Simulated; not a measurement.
# LiMo2: what a guessed cell relaxes into, part 3 of 3

The task: take a trial cell of LiMo2 to zero force and stress.

DFT PBE, scalar-relativistic, plane waves, PAW.

**7. Changed: ecutwfc 500 eV, accuracy low**

input.yaml reads:

```yaml
crystal:
  lattice:
    - [0.0, 3.7102516145, 3.7102516145]
    - [3.7102516145, 0.0, 3.7102516145]
    - [3.7102516145, 3.7102516145, 0.0]
  atoms:
    - { symbol: Li, position: [0.0, 0.0, 0.0] }
    - { symbol: Li, position: [0.25, 0.25, 0.25] }
    - { symbol: Mo, position: [0.625, 0.125, 0.625] }
    - { symbol: Mo, position: [0.625, 0.625, 0.125] }
    - { symbol: Mo, position: [0.125, 0.625, 0.625] }
    - { symbol: Mo, position: [0.625, 0.625, 0.625] }
basis:
  ecutwfc: "500 eV"
kpoints:
  mp_grid: { grid: [10, 10, 10] }
hamiltonian:
  xc: pbe
scf:
  occupations: { method: gaussian, width: 0.1 }
output:
  forces: true
  eigenvalues: true
  stress: true
accuracy: low
```

Run with:

```
$ dft run input.yaml --threads 1 --pin off --max-ram 2560MiB --backend cpu --events-out ev --progress --plain --runs-dir out
```

Output, shortened:

```text
Warning: RAYON_NUM_THREADS=1 ignored (pool sized by the plan → 1); use --threads N
[...]
Pseudopotentials: kind: paw
Pseudopotential: Li, paw, valence charge 3, recommended cutoff 420 eV (normal), Li.paw
Pseudopotential: Mo, paw, valence charge 14, recommended cutoff 420 eV (normal), Mo.paw
Functional definition: PBE
[...]
Crystal: 6 atoms, lattice volume = 102.150 Å³
[...]
  atom   3  Mo     0.00000000     0.00000000    -0.00000000
  atom   4  Mo     0.00000000    -0.00000000     0.00000000
  atom   5  Mo     0.00000000    -0.00000000     0.00000000
  atom   6  Mo     0.00000000    -0.00000000     0.00000000
[...]
--- Stress (GPa, compression-positive) ---
       -0.021659      -0.000000      -0.000000
       -0.000000      -0.021659       0.000000
        0.000000       0.000000      -0.021659
  P = ⅓ Tr σ = -0.0217 GPa (-0.217 kbar)
--- Band table (eV; the first three rows and the last of 47) ---
[...]
```

It took 28 s on 1 thread of Intel Xeon at 2.50GHz (Skylake/Cascade Lake), shared host; peak memory 0.49 GiB.

```csv
run,ending,energy change,pressure (GPa),gap (eV),force (eV/Å),cycles,time
step 6,converged,0,0.0,0.00,0.00,-,96 s
variant,converged,-0.6 meV/atom,0.0,0.00,0.00,7,28 s
```

Changing the cutoff and accuracy level moves the energy by -0.6 meV/atom.

**8. Summary of results**

The summary covers parts 1 to 3. Changes of volume or cell count from the first structure of part 1.

```
                              quantity                                                                      value
symmetry at the end (tolerance 0.05 Å)                                                space group Fd-3m (No. 227)
                     conventional cell  a = 7.421 Å, b = 7.421 Å, c = 7.421 Å, α = 90.00°, β = 90.00°, γ = 90.00°
                                volume                                                              17.03 Å³/atom
              energy over the elements                                                              +0.64 eV/atom
                       gap on the mesh                                                               none (metal)
```

**Reading.** The symmetry goes from space group R-3m (No. 166) to space group Fd-3m (No. 227), and the volume per atom shrinks by 48.9 % from the first guess. The formation energy is positive, so the separate elements lie lower. No finished test with a distortion of lower symmetry is shown, so the end may be a saddle point. Other magnetic orders were not searched.
